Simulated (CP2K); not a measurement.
# CHF3OSi (SMILES FC1O[Si]1(F)F) at GFN1-xTB

What is the vertical ionisation energy of CHF3OSi at GFN1-xTB? 

The results are computed with CP2K 2026.2.

4 further runs of the same task are left out: 1 that didn't finish, 3 set aside as unsound or not needed.

## 1. The molecule

The species is CHF3OSi (7 atoms), meant as a singlet with charge 0. SMILES: `FC1O[Si]1(F)F`. The shape is that of a GFN2-xTB optimisation.

Bond lengths: F1–C2 1.344 Å, C2–O3 1.487 Å, C2–Si4 1.836 Å, O3–Si4 1.622 Å, Si4–F5 1.581 Å, Si4–F6 1.577 Å, C2–H7 1.085 Å. Some angles: F1–C2–O3 111.8°, F1–C2–Si4 122.0°, O3–C2–Si4 57.3°, C2–O3–Si4 72.2°, C2–Si4–O3 50.5°, C2–Si4–F5 123.9°, C2–Si4–F6 127.0°, O3–Si4–F5 118.8°, O3–Si4–F6 121.0°, F5–Si4–F6 105.7°.

## 2. A single-point energy at GFN1-xTB

Contents of gas.inp:

```
&GLOBAL
  PROJECT gas
  RUN_TYPE ENERGY
  PRINT_LEVEL MEDIUM
&END GLOBAL

&FORCE_EVAL
  METHOD QS
  &DFT
    &QS
      METHOD XTB
      EPS_DEFAULT 1.0E-10
      &XTB
        GFN_TYPE 1
        CHECK_ATOMIC_CHARGES F
      &END XTB
    &END QS
    &POISSON
      PERIODIC NONE
      POISSON_SOLVER ANALYTIC
    &END POISSON
    &SCF
      SCF_GUESS ATOMIC
      EPS_SCF 1.0E-06
      MAX_SCF 100
      ADDED_MOS 8
      &DIAGONALIZATION
        ALGORITHM STANDARD
      &END DIAGONALIZATION
      &MIXING
        METHOD BROYDEN_MIXING
        ALPHA 0.2
        NBUFFER 8
      &END MIXING
    &END SCF
    &PRINT
      &MOMENTS
        PERIODIC F
        REFERENCE COM
        MAX_MOMENT 1
      &END MOMENTS
      &MO ON
        ENERGIES T
        OCCUPATION_NUMBERS T
        NDIGITS 6
        &EACH
          QS_SCF 0
        &END EACH
        ADD_LAST NUMERIC
      &END MO
      &HIRSHFELD OFF
      &END HIRSHFELD
    &END PRINT
  &END DFT
  &SUBSYS
    &CELL
      ABC 12.8 13.3 12.5
      PERIODIC NONE
    &END CELL
    &COORD
      F      0.212270    -1.735320     1.009990
      C      0.442870    -0.863930     0.013400
      O      0.977760     0.427000     0.520510
      Si    -0.480070     0.716520    -0.128880
      F     -0.566730     1.571200    -1.456500
      F     -1.686790     1.195330     0.766230
      H      1.100700    -1.310790    -0.724750
    &END COORD
    &TOPOLOGY
      &CENTER_COORDINATES
      &END CENTER_COORDINATES
    &END TOPOLOGY
  &END SUBSYS
&END FORCE_EVAL
```

Run with:

```
OMP_NUM_THREADS=1 cp2k.psmp -i gas.inp > gas.out 2>&1
```

Standard output:

```text
CP2K| version string:                                       CP2K version 2026.2
 CP2K| Input file name                                                   gas.inp

 GLOBAL| Basis set file name                                           BASIS_SET
 GLOBAL| Potential file name                                           POTENTIAL
 GLOBAL| Coordinate file name                                      __STD_INPUT__
 GLOBAL| Method name                                                        CP2K
 GLOBAL| Project name                                                        gas
 GLOBAL| Run type                                                         ENERGY
 GLOBAL| FFT library                                                       FFTW3
 GLOBAL| Diagonalization library                                       ScaLAPACK
 GLOBAL| Global print level                                               MEDIUM
 GLOBAL| Total number of message passing processes                             1
 GLOBAL| Number of threads for this process                                    1
 GLOBAL| CPU model name                                 Intel(R) Xeon(R) 6975P-C

 CELL| Volume [angstrom^3]:                                          2128.000000
 CELL| Vector a [angstrom]:      12.800     0.000     0.000   |a| =    12.800000
 CELL| Vector b [angstrom]:       0.000    13.300     0.000   |b| =    13.300000
 CELL| Vector c [angstrom]:       0.000     0.000    12.500   |c| =    12.500000
 CELL| Angle (b,c), alpha [degree]:                                    90.000000
 CELL| Angle (a,c), beta  [degree]:                                    90.000000
 CELL| Angle (a,b), gamma [degree]:                                    90.000000
 CELL| Numerically orthorhombic:                                             YES
 CELL| Periodicity                                                          NONE

 GENERATE|  Preliminary Number of Bonds generated:                             0
 GENERATE|  Achieved consistency in connectivity generation.

 xTB| Parameter file                                             xTB1_parameters
 xTB| Basis expansion STO-NG                                                   6
 xTB| Basis expansion STO-NG for Hydrogen                                      4
 xTB| Repulsive pair potential accuracy                               0.1000E-09
 xTB| Repulsive enhancement factor                                      0.000000
 xTB| Halogen interaction potential                                            T
 xTB| Halogen interaction potential cutoff radius                         20.000
 xTB| Nonbonded interactions                                                   F
 xTB| vdW potential type:                                              DFTD3(BJ)
 xTB| D3 Dispersion: Parameter                                         dftd3.dat
 xTB| Huckel constants ks kp kd                        1.850     2.250     2.000
 xTB| Huckel constants ksp k2sh                                  2.080     2.850
 xTB| Mataga-Nishimoto exponent                                            2.000
 xTB| Repulsion potential exponent                                         1.500
 xTB| Coordination number scaling kcn(s) kcn(p) kc     0.006    -0.003    -0.005
 xTB| Electronegativity scaling                                           -0.007
 xTB| Halogen potential scaling kxr kx2                          1.300     0.440
 xTB| SCC mixer:                                                       AUTO
 xTB| tblite accuracy:                                                 1.000E+00
 xTB| tblite SCC mixer damping:                                            0.400
 xTB| tblite SCC mixer iterations:                                           250
 xTB| tblite SCC mixer memory:                                               250
 xTB| tblite SCC mixer solver:                                         GVD
 xTB| tblite SCC mixer omega0:                                         1.000E-02
 xTB| tblite SCC mixer min weight:                                     1.000E+00
 xTB| tblite SCC mixer max weight:                                     1.000E+05
 xTB| tblite SCC mixer weight factor:                                  1.000E-02

 vdW POTENTIAL|                                                   Pair Potential
 vdW POTENTIAL|          DFT-D3 (Version 3.1)
 vdW POTENTIAL|          Potential Form: S. Grimme et al, JCP 132: 154104 (2010)
 vdW POTENTIAL|          BJ Damping: S. Grimme et al, JCC 32: 1456 (2011)
 vdW POTENTIAL|          Cutoff Radius [Bohr]:                             15.00
 vdW POTENTIAL|          s6 Scaling Factor:                               1.0000
 vdW POTENTIAL|          a1 Damping Factor:                               0.6300
 vdW POTENTIAL|          s8 Scaling Factor:                               2.4000
 vdW POTENTIAL|          a2 Damping Factor:                               5.0000
 vdW POTENTIAL|          Cutoff for CN calculation:                   0.1000E-05

 ATOMIC KIND INFORMATION

  1. Atomic kind: F                                     Number of atoms:       3

     Orbital Basis Set                                           Fluorine_STO-6G

       Number of orbital shell sets:                                           2
       Number of orbital shells:                                               2
       Number of primitive Cartesian functions:                               12
       Number of Cartesian basis functions:                                    4
       Number of spherical basis functions:                                    4
       Norm type:                                                              2

[... 133 lines left out ...]
  Step     Update method      Time    Convergence         Total energy    Change
[... 35 lines left out ...]
    35 Broy./Diag. 0.20E+00    0.0     0.00004011       -24.7661897742  5.38E-07
    36 Broy./Diag. 0.20E+00    0.0     0.00000385       -24.7661606722  2.91E-05
    37 Broy./Diag. 0.20E+00    0.0     0.00003175       -24.7661593675  1.30E-06
    38 Broy./Diag. 0.20E+00    0.0     0.00000098       -24.7661545526  4.81E-06

  *** SCF run converged in    38 steps ***

  Core Hamiltonian energy:                                    -24.92803185028606
  Repulsive potential energy:                                   0.09268899256440
  Electronic energy:                                            0.05714393687720
  DFTB3 3rd order energy:                                       0.01375087996188
  Dispersion energy:                                           -0.00170651172401
  Correction for halogen bonding:                               0.00000000000000

  Total energy:                                               -24.76615455260659

 MULLIKEN POPULATION ANALYSIS

  # Atom   Element   Kind        Atomic population                    Net charge
       1     F          1                 7.259759                     -0.259759
       5     F          1                 7.196610                     -0.196610
       6     F          1                 7.182222                     -0.182222
       2     C          2                 3.622202                      0.377798
       3     O          3                 6.425368                     -0.425368
       4     Si         4                 3.353295                      0.646705
       7     H          5                 0.960544                      0.039456
 # Total charge                          36.000000                      0.000000

 TB_DIPOLE| Dipole type                                             non-periodic
 TB_DIPOLE| Ref. Point [Bohr]      12.14798766      13.29893086      12.40182551
 TB_DIPOLE| Moment [a.u.]          -0.28718225      -0.32565540      -0.83885807
 TB_DIPOLE| Moment [Debye]         -0.72994440      -0.82773338      -2.13216433
 TB_DIPOLE| Derivative [a.u.]       0.00000000       0.00000000       0.00000000

 MO| EIGENVALUES AND OCCUPATION NUMBERS
 MO|
 MO|  Index      Eigenvalue [a.u.]        Eigenvalue [eV]             Occupation
 MO|      1              -0.870748             -23.694252               2.000000
 MO|      2              -0.870342             -23.683209               2.000000
 MO|      3              -0.868008             -23.619687               2.000000
[... 22 lines of this table left out ...]
 MO|     26               0.103297               2.810847               0.000000
 MO| Sum:                                                              36.000000
 MO| E(Fermi):           -0.440407 a.u.        -11.984073 eV
 MO| Band gap:            0.180544 a.u.          4.912853 eV

 ENERGY| Total FORCE_EVAL ( QS ) energy [hartree]            -24.766154552606590

 MEMORY| Estimated peak process memory [MiB]                                 201

 -------------------------------------------------------------------------------
 ----                             MULTIGRID INFO                            ----
 -------------------------------------------------------------------------------
 total grid count     :          4970              cutoff [a.u.]            1.00

 -------------------------------------------------------------------------------
 -                                                                             -
 -                                T I M I N G                                  -
 -                                                                             -
 -------------------------------------------------------------------------------
 SUBROUTINE                       CALLS  ASD         SELF TIME        TOTAL TIME
                                MAXIMUM       AVERAGE  MAXIMUM  AVERAGE  MAXIMUM
 CP2K                                 1  1.0    0.005    0.005    0.094    0.094
 qs_init_subsys                       1  2.0    0.001    0.001    0.049    0.049
 qs_dispersion_pairpot_init           1  3.0    0.043    0.043    0.043    0.043
 qs_energies                          1  2.0    0.000    0.000    0.039    0.039
 scf_env_do_scf                       1  3.0    0.000    0.000    0.036    0.036
 scf_env_do_scf_inner_loop           38  4.0    0.001    0.001    0.036    0.036
 qs_scf_new_mos                      38  5.0    0.000    0.000    0.029    0.029
 calculate_dm_sparse                 39  6.0    0.000    0.000    0.017    0.017
 cp_dbcsr_plus_fm_fm_t               39  7.0    0.000    0.000    0.017    0.017
 dbcsr_multiply_generic              39  8.0    0.001    0.001    0.013    0.013
 eigensolver                         39  6.0    0.001    0.001    0.008    0.008
 make_m2s                            78  9.0    0.000    0.000    0.007    0.007
 cp_fm_syevd                         39  7.0    0.000    0.000    0.006    0.006
 dbcsr_complete_redistribute        118  8.3    0.002    0.002    0.005    0.005
 copy_dbcsr_to_fm                    40  6.0    0.000    0.000    0.005    0.005
 -------------------------------------------------------------------------------

 -------------------------------------------------------------------------------
```

It took 0.92 s on 1 thread of Intel Xeon 6975P-C (Granite Rapids), shared host; peak memory 0.19 GiB.

[end of part 1 of 2]
